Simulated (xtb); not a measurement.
# doublet CH4ClFSSi−: a chain of runs

Aim: a structure relaxation (doublet CH4ClFSSi−, GFN1-xTB), then the harmonic vibrations (doublet CH4ClFSSi−, GFN1-xTB) of CH4ClFSSi. 

Program for the calculation: xtb 6.7.1.

3 further runs of the same task are left out: 3 set aside as unsound or not needed.

## (1) The molecule

The species is CH4ClFSSi− (9 atoms), meant as a doublet with charge -1. SMILES of the parent species: `FCS[SiH2]Cl`. Geometry: a rough force-field guess. This is one conformer, not always the lowest. That shape belongs to the parent species and isn't relaxed for this state. The run starts from this shape.

Bond lengths: F1–C2 1.384 Å, C2–S3 1.814 Å, S3–Si4 2.054 Å, Si4–Cl5 2.068 Å, C2–H6 1.096 Å, C2–H7 1.084 Å, Si4–H8 1.503 Å, Si4–H9 1.513 Å. Some angles: F1–C2–S3 110.0°, C2–S3–Si4 100.3°, S3–Si4–Cl5 109.6°, F1–C2–H6 105.8°, F1–C2–H7 110.7°, S3–C2–H6 111.0°, S3–C2–H7 112.6°, S3–Si4–H8 109.0°, S3–Si4–H9 116.0°, Cl5–Si4–H8 104.6°.

## (2) A geometry optimisation at GFN1-xTB (run 1)

File input.inp:

```
$scc
   broydamp=0.05
$end
```

File geom.xyz:

```xyz
9
CH4ClFSSi
F      1.69130000     0.33570000     0.97790000
C      1.41300000     0.47970000    -0.36970000
S      0.37990000    -0.89750000    -0.94070000
Si    -1.26180000    -0.64910000     0.26840000
Cl    -2.22940000     1.10900000    -0.22920000
H      2.38470000     0.47780000    -0.87720000
H      0.96410000     1.44670000    -0.56720000
H     -2.26120000    -1.72990000    -0.03620000
H     -0.99220000    -0.61850000     1.75670000
```

Command:

```
$ xtb --gfn 1 -o vtight --input input.inp -c -1 --uhf 1 --cma --parallel 1 -- geom.xyz | tee geom.out
```

The program printed:

```text
* xtb version 6.7.1
[...]
          :  # basis functions                  46          :
[...]
          :  # electrons                        33          :
[...]
          :  Hamiltonian                  GFN1-xTB          :
[...]
          :  net charge                         -1          :
          :  unpaired electrons                  1          :
[...]
   *** convergence criteria satisfied after 18 iterations ***
[...]
   *** GEOMETRY OPTIMIZATION CONVERGED AFTER 121 ITERATIONS ***
[...]
   *** convergence criteria satisfied after 3 iterations ***
[...]
         ::                     SUMMARY                     ::
         :::::::::::::::::::::::::::::::::::::::::::::::::::::
         :: total energy             -19.517548182798 Eh    ::
         :: gradient norm              0.000078731362 Eh/a0 ::
         :: HOMO-LUMO gap              4.094477639517 eV    ::
         ::.................................................::
         :: SCC energy               -19.604891808627 Eh    ::
         :: -> electrostatic           0.110175681301 Eh    ::
         :: repulsion energy           0.090656971023 Eh    ::
         :: dispersion energy         -0.003313345194 Eh    ::
         :: halogen bond corr.         0.000000000000 Eh    ::
         :: add. restraining           0.000000000000 Eh    ::
         :: total charge              -1.000000000000 e     ::
         :::::::::::::::::::::::::::::::::::::::::::::::::::::
[...]
        17        1.0000           -0.1481261              -4.0307 (HOMO)
        18                          0.0023432               0.0638 (LUMO)
[...]
     #   Z sym  total        # sym  WBO       # sym  WBO       # sym  WBO
 ---------------------------------------------------------------------------
     1   9 F    1.004 --     2 C    0.924
     2   6 C    3.345 --     6 H    0.992     7 H    0.992     1 F    0.924
                             3 S    0.366
     3  16 S    2.394 --     4 Si   1.911     2 C    0.366
     4  14 Si   4.967 --     3 S    1.911     5 Cl   1.089     9 H    0.942
                             8 H    0.942
     5  17 Cl   1.133 --     4 Si   1.089
     6   1 H    1.034 --     2 C    0.992
     7   1 H    1.031 --     2 C    0.992
     8   1 H    0.989 --     4 Si   0.942
     9   1 H    0.989 --     4 Si   0.942
 ---------------------------------------------------------------------------
[...]
          | TOTAL ENERGY              -19.517548182798 Eh   |
          | GRADIENT NORM               0.000078731362 Eh/α |
          | HOMO-LUMO GAP               4.094477639517 eV   |
           -------------------------------------------------
[...]
```

Standard error:

```text
normal termination of xtb
```

It also wrote xtbopt.xyz:

```text
9
 energy: -19.517548182798 gnorm: 0.000078731362 xtb: 6.7.1
F           -2.84663491937643        0.16764813792263        1.31338984157092
C           -1.64604058940513        0.80929236971761        1.09815353678420
S            0.24466026936133       -0.67539255378017        0.74194947756854
Si           1.51038246238906       -0.60463306623569       -0.80741550240714
Cl           3.30845543597544       -1.69190503260671       -0.52531336395450
H           -1.36608019597990        1.34008724273599        2.00946114556438
H           -1.74859618626286        1.45975864220792        0.22827647368895
H            1.05381290011955       -1.16437410779209       -2.07343140643782
H            2.04226423685974        0.70138279087091       -1.17746130305230
```

It took 0.83 s on 1 thread of AMD EPYC 9R45 (Zen 5), shared host.

Steps, from the record of the run:

```csv
step,energy from the first frame kept (eV)
0,0.0000
5,-1.8536
10,-1.9197
15,-1.9343
20,-1.9405
25,-1.9413
30,-1.9423
35,-1.9439
40,-1.9439
45,-1.9476
50,-1.9531
55,-1.9582
60,-1.9638
65,-1.9665
70,-1.9673
75,-1.9690
80,-1.9691
85,-1.9713
90,-1.9718
95,-1.9721
100,-1.9722
105,-1.9723
110,-1.9724
115,-1.9726
120,-1.9726
```

After the run. Bond lengths: F1–C2 1.378 Å, S3–Si4 2.002 Å, Si4–Cl5 2.120 Å, C2–H6 1.091 Å, C2–H7 1.091 Å, Si4–H8 1.458 Å, Si4–H9 1.458 Å. Angles: S3–Si4–Cl5 114.5°, F1–C2–H6 108.6°, F1–C2–H7 108.7°, S3–Si4–H8 117.4°, S3–Si4–H9 117.3°, Cl5–Si4–H8 100.6°, Cl5–Si4–H9 100.6°, H6–C2–H7 113.6°, H8–Si4–H9 103.8°. A long bond or contact: C2–S3 2.430 Å.

## (3) Anion: the harmonic vibrations at GFN1-xTB (run 2)

File xtb.inp:

```
$scc
   broydamp=0.05
$end
```

File mol.xyz:

```xyz
9

F     -2.846635     0.167648     1.313390
C     -1.646041     0.809292     1.098154
S      0.244660    -0.675393     0.741949
Si     1.510382    -0.604633    -0.807416
Cl     3.308455    -1.691905    -0.525313
H     -1.366080     1.340087     2.009461
H     -1.748596     1.459759     0.228276
H      1.053813    -1.164374    -2.073431
H      2.042264     0.701383    -1.177461
```

Command:

```
$ xtb mol.xyz --gfn 1 --hess --chrg -1 -u 1 --cma -I xtb.inp -P 1 > run.log 2> xtb.err
```

The program printed:

```text
* xtb version 6.7.1
[...]
          :  # basis functions                  46          :
[...]
          :  # electrons                        33          :
[...]
          :  Hamiltonian                  GFN1-xTB          :
[...]
          :  net charge                         -1          :
          :  unpaired electrons                  1          :
[...]
   *** convergence criteria satisfied after 17 iterations ***
[...]
         ::                     SUMMARY                     ::
         :::::::::::::::::::::::::::::::::::::::::::::::::::::
         :: total energy             -19.517548183096 Eh    ::
         :: gradient norm              0.000078351304 Eh/a0 ::
         :: HOMO-LUMO gap              4.094467433569 eV    ::
         ::.................................................::
         :: SCC energy               -19.604891800921 Eh    ::
         :: -> electrostatic           0.110175126376 Eh    ::
         :: repulsion energy           0.090656963243 Eh    ::
         :: dispersion energy         -0.003313345418 Eh    ::
         :: halogen bond corr.         0.000000000000 Eh    ::
         :: add. restraining           0.000000000000 Eh    ::
         :: total charge              -1.000000000000 e     ::
         :::::::::::::::::::::::::::::::::::::::::::::::::::::
[...]
        17        1.0000           -0.1481261              -4.0307 (HOMO)
        18                          0.0023433               0.0638 (LUMO)
[...]
     #   Z sym  total        # sym  WBO       # sym  WBO       # sym  WBO
 ---------------------------------------------------------------------------
     1   9 F    1.004 --     2 C    0.924
     2   6 C    3.345 --     6 H    0.992     7 H    0.992     1 F    0.924
                             3 S    0.366
     3  16 S    2.394 --     4 Si   1.911     2 C    0.366
     4  14 Si   4.967 --     3 S    1.911     5 Cl   1.089     9 H    0.942
                             8 H    0.942
     5  17 Cl   1.133 --     4 Si   1.089
     6   1 H    1.034 --     2 C    0.992
     7   1 H    1.031 --     2 C    0.992
     8   1 H    0.989 --     4 Si   0.942
     9   1 H    0.989 --     4 Si   0.942
 ---------------------------------------------------------------------------
[...]
 projected vibrational frequencies (cm⁻¹)
eigval :       -0.00    -0.00     0.00     0.00     0.00     0.00
eigval :       11.01    15.22    48.17   108.22   166.87   270.82
eigval :      396.95   435.44   529.27   712.91   746.28   820.93
eigval :      955.02   995.42  1052.75  1163.61  1407.28  2123.61
eigval :     2160.62  3000.58  3047.21
 reduced masses (amu)
   1: 32.56   2: 25.90   3: 20.66   4: 26.77   5: 26.49   6: 18.53   7: 20.20   8: 25.47
   9: 23.71  10: 20.14  11: 30.34  12: 14.24  13:  3.70  14: 30.80  15:  7.35  16:  1.45
[...]
         ::                  THERMODYNAMIC                  ::
         :::::::::::::::::::::::::::::::::::::::::::::::::::::
         :: total free energy         -19.506743223829 Eh   ::
         ::.................................................::
         :: total energy              -19.517548183109 Eh   ::
         :: zero point energy           0.045946531531 Eh   ::
         :: G(RRHO) w/o ZPVE           -0.035141572252 Eh   ::
         :: G(RRHO) contrib.            0.010804959279 Eh   ::
         :::::::::::::::::::::::::::::::::::::::::::::::::::::
[...]
          | TOTAL ENERGY              -19.517548183109 Eh   |
          | TOTAL ENTHALPY            -19.462159028162 Eh   |
          | TOTAL FREE ENERGY         -19.506743223829 Eh   |
          | GRADIENT NORM               0.000078515369 Eh/α |
[...]
```

Standard error:

```text
normal termination of xtb
```

Run time: 0.39 s. Hardware: 1 thread of AMD EPYC 9R45 (Zen 5), shared host.

## (4) What came out

| quantity | value |
| --- | --- |
| run 1, GFN1-xTB: total energy at the end | -19.51755 Eh |
| run 1, GFN1-xTB: HOMO energy (partly filled) | -4.03 eV |
| run 1, GFN1-xTB: LUMO energy | 0.06 eV |
| run 1, GFN1-xTB: dispersion energy | -8.70 kJ/mol |
| anion: total energy | -19.51755 Eh |
| anion: HOMO energy (partly filled) | -4.03 eV |
| anion: LUMO energy | 0.06 eV |
| anion: dispersion energy | -8.70 kJ/mol |
| anion: lowest harmonic wavenumber | 11 cm⁻¹ |
| anion: highest harmonic wavenumber | 3047 cm⁻¹ |
| anion: zero-point energy | 120.6 kJ/mol |

What this shows: The optimisation (run 1, GFN1-xTB) took 121 steps and changed the energy by -1.973 eV. All 21 modes (anion) are real, though the softest (11 cm⁻¹) is within numerical noise. Mulliken charges (anion) run from -0.32 on Cl5 to +0.12 on Si4.
